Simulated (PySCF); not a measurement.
**CBr⁺: the SCF solver's settings**

Aim: find out which solver settings change the answer for CBr⁺.

Program: PySCF 2.14.0. Level of theory: method and basis as typed in the scripts. These are calculated values, not measurements.

4 further runs of the same task are left out: 4 that didn't finish.

**1. The starting structure**

CBr⁺: 2 atoms, charge 1, spin multiplicity 1.

Bond lengths: C1–Br2 2.214 Å.

**2. The base run**

input.py

```python
from pyscf import gto, scf

mol = gto.M(
    atom='C 0 0 0; Br 0 0 2.214',
    basis='jorge-dzp-dkh',
    charge=1,
    spin=0,
    symmetry=True,
    verbose=3,
)
mf = scf.RHF(mol)
mf = mf.sfx2c1e()
mf.kernel()
mf.nuc_grad_method().kernel()
mf.dip_moment()
print('orbital energies (hartree):', mf.mo_energy[..., max(0, mol.nelec[1]-3):mol.nelec[0]+3].round(4))
```

On the command line:

```sh
$ OMP_NUM_THREADS=1 python input.py
```

The log of this run is left out.

It gives: E(SCF) = -2641.622354 Eh, gradient on the second atom 0.0995 Eh/bohr.

The bond length is a typed value, not an optimised one. The dipole of an ion depends on the origin.

**3. Initial guess chk**

Variant 1 changes initial guess: minao → chk.

Edit input.py of step 2 so:

```diff
@@ -12,2 +12,3 @@
 mf = mf.sfx2c1e()
+mf.init_guess = 'chk'
 mf.kernel()
```

On the command line:

```sh
$ OMP_NUM_THREADS=1 python input.py
```

Standard output:

```text
converged SCF energy = -2641.62235431235
--------------- sfX2C1eSymAdaptedRHF gradients ---------------
         x                y                z
0 C     0.0000000000     0.0000000000    -0.0994645871
1 Br     0.0000000000     0.0000000000     0.0994645871
----------------------------------------------
Dipole moment(X, Y, Z, Debye): -0.00000,  0.00000,  4.20250
orbital energies (hartree): [-0.7614 -0.7088 -0.7088 -0.3114 -0.3114 -0.2547]
```

It took 2.5 s on 1 thread of Arm Neoverse V1, shared host; peak memory 0.14 GiB.

Outcome: E(SCF) = -2641.622354 Eh (no change), gradient on the second atom 0.0995 Eh/bohr.

**4. DIIS space 20**

Variant 2 changes DIIS space: default → 20.

Edit input.py of step 2 so:

```diff
@@ -12,2 +12,3 @@
 mf = mf.sfx2c1e()
+mf.diis_space = 20
 mf.kernel()
```

On the command line:

```sh
$ OMP_NUM_THREADS=1 python input.py
```

Standard output:

```text
converged SCF energy = -2641.62235431235
--------------- sfX2C1eSymAdaptedRHF gradients ---------------
         x                y                z
0 C     0.0000000000     0.0000000000    -0.0994648663
1 Br     0.0000000000     0.0000000000     0.0994648663
----------------------------------------------
Dipole moment(X, Y, Z, Debye): -0.00000,  0.00000,  4.20250
orbital energies (hartree): [-0.7614 -0.7088 -0.7088 -0.3114 -0.3114 -0.2547]
```

It took 2.6 s on 1 thread of Arm Neoverse V1, shared host; peak memory 0.14 GiB.

Result: E(SCF) = -2641.622354 Eh (no change), gradient on the second atom 0.0995 Eh/bohr.

**5. Damping 0.2**

Variant 3 changes damping: none → 0.2.

Edit input.py of step 2 so:

```diff
@@ -12,2 +12,4 @@
 mf = mf.sfx2c1e()
+mf.damp = 0.2
+mf.diis_start_cycle = 8
 mf.kernel()
```

On the command line:

```sh
$ OMP_NUM_THREADS=1 python input.py
```

Standard output:

```text
converged SCF energy = -2641.62235431235
--------------- sfX2C1eSymAdaptedRHF gradients ---------------
         x                y                z
0 C     0.0000000000     0.0000000000    -0.0994645517
1 Br     0.0000000000     0.0000000000     0.0994645517
----------------------------------------------
Dipole moment(X, Y, Z, Debye): -0.00000,  0.00000,  4.20250
orbital energies (hartree): [-0.7614 -0.7088 -0.7088 -0.3114 -0.3114 -0.2547]
```

Run time: 2.9 s. Hardware: 1 thread of Arm Neoverse V1, shared host.

This run: E(SCF) = -2641.622354 Eh (no change), gradient on the second atom 0.0995 Eh/bohr.

The script also starts DIIS later, which adds to the count of cycles.

**6. Damping 0.8**

Variant 4 changes damping: none → 0.8.

Edit input.py of step 2 so:

```diff
@@ -12,2 +12,4 @@
 mf = mf.sfx2c1e()
+mf.damp = 0.8
+mf.diis_start_cycle = 8
 mf.kernel()
```

On the command line:

```sh
$ OMP_NUM_THREADS=1 python input.py
```

Standard output:

```text
converged SCF energy = -2641.62235431235
--------------- sfX2C1eSymAdaptedRHF gradients ---------------
         x                y                z
0 C     0.0000000000     0.0000000000    -0.0994647285
1 Br     0.0000000000     0.0000000000     0.0994647285
----------------------------------------------
Dipole moment(X, Y, Z, Debye): -0.00000,  0.00000,  4.20250
orbital energies (hartree): [-0.7614 -0.7088 -0.7088 -0.3114 -0.3114 -0.2547]
```

Run time: 2.8 s. Hardware: 1 thread of Arm Neoverse V1, shared host.

Result: E(SCF) = -2641.622354 Eh (no change), gradient on the second atom 0.0995 Eh/bohr.

The script also starts DIIS later, which adds to the count of cycles.

**7. Convergence threshold 1e-05 hartree**

Variant 5 changes convergence threshold: default → 1e-05 hartree.

Edit input.py of step 2 so:

```diff
@@ -12,2 +12,3 @@
 mf = mf.sfx2c1e()
+mf.conv_tol = 1e-05
 mf.kernel()
```

On the command line:

```sh
$ OMP_NUM_THREADS=1 python input.py
```

Standard output:

```text
converged SCF energy = -2641.622354265
--------------- sfX2C1eSymAdaptedRHF gradients ---------------
         x                y                z
0 C     0.0000000000     0.0000000000    -0.0995357714
1 Br     0.0000000000     0.0000000000     0.0995357714
----------------------------------------------
Dipole moment(X, Y, Z, Debye): -0.00000,  0.00000,  4.20309
orbital energies (hartree): [-0.7615 -0.7088 -0.7088 -0.3115 -0.3115 -0.2548]
```

It took 2.6 s on 1 thread of Arm Neoverse V1, shared host.

Result: E(SCF) = -2641.622354 Eh (no change), gradient on the second atom 0.0995 Eh/bohr.

**8. Point-group symmetry off**

Variant 6 changes point-group symmetry: on → off.

Edit input.py of step 2 so:

```diff
@@ -7,3 +7,2 @@
     spin=0,
-    symmetry=True,
     verbose=3,
```

On the command line:

```sh
$ OMP_NUM_THREADS=1 python input.py
```

Standard output:

```text
converged SCF energy = -2641.62235431235
--------------- sfX2C1eRHF gradients ---------------
         x                y                z
0 C    -0.0000000000     0.0000000000    -0.0994645871
1 Br     0.0000000000    -0.0000000000     0.0994645871
----------------------------------------------
Dipole moment(X, Y, Z, Debye): -0.00000, -0.00000,  4.20250
orbital energies (hartree): [-0.7614 -0.7088 -0.7088 -0.3114 -0.3114 -0.2547]
```

Run time: 2.6 s. Hardware: 1 thread of Arm Neoverse V1, shared host.

Result: E(SCF) = -2641.622354 Eh (no change), gradient on the second atom 0.0995 Eh/bohr.

**9. Comparison**

| run | E(SCF) (hartree) | from base (eV) | gap (eV) |
| --- | --- | --- | --- |
| base | -2641.622354 | 0 | 10.81 |
| initial guess chk | -2641.622354 | 0.0000 | 10.81 |
| DIIS space 20 | -2641.622354 | 0.0000 | 10.81 |
| damping 0.2 | -2641.622354 | 0.0000 | 10.81 |
| damping 0.8 | -2641.622354 | 0.0000 | 10.81 |
| convergence threshold 1e-05 hartree | -2641.622354 | 0.0000 | 10.81 |
| point-group symmetry off | -2641.622354 | 0.0000 | 10.81 |

Wall time on 1 thread of Arm Neoverse V1, shared host, start-up included: base 2.7 s; initial guess chk 2.5 s; DIIS space 20 2.6 s; damping 0.2 2.9 s; damping 0.8 2.8 s; convergence threshold 1e-05 hartree 2.6 s; point-group symmetry off 2.6 s.

The SCF energy stays the same, to the digits that matter, with initial guess chk or DIIS space 20 or damping 0.2 or damping 0.8 or convergence threshold 1e-05 hartree or point-group symmetry off. PySCF falls back to minao for a guess that it doesn't know or can't read, so that run repeats the base.
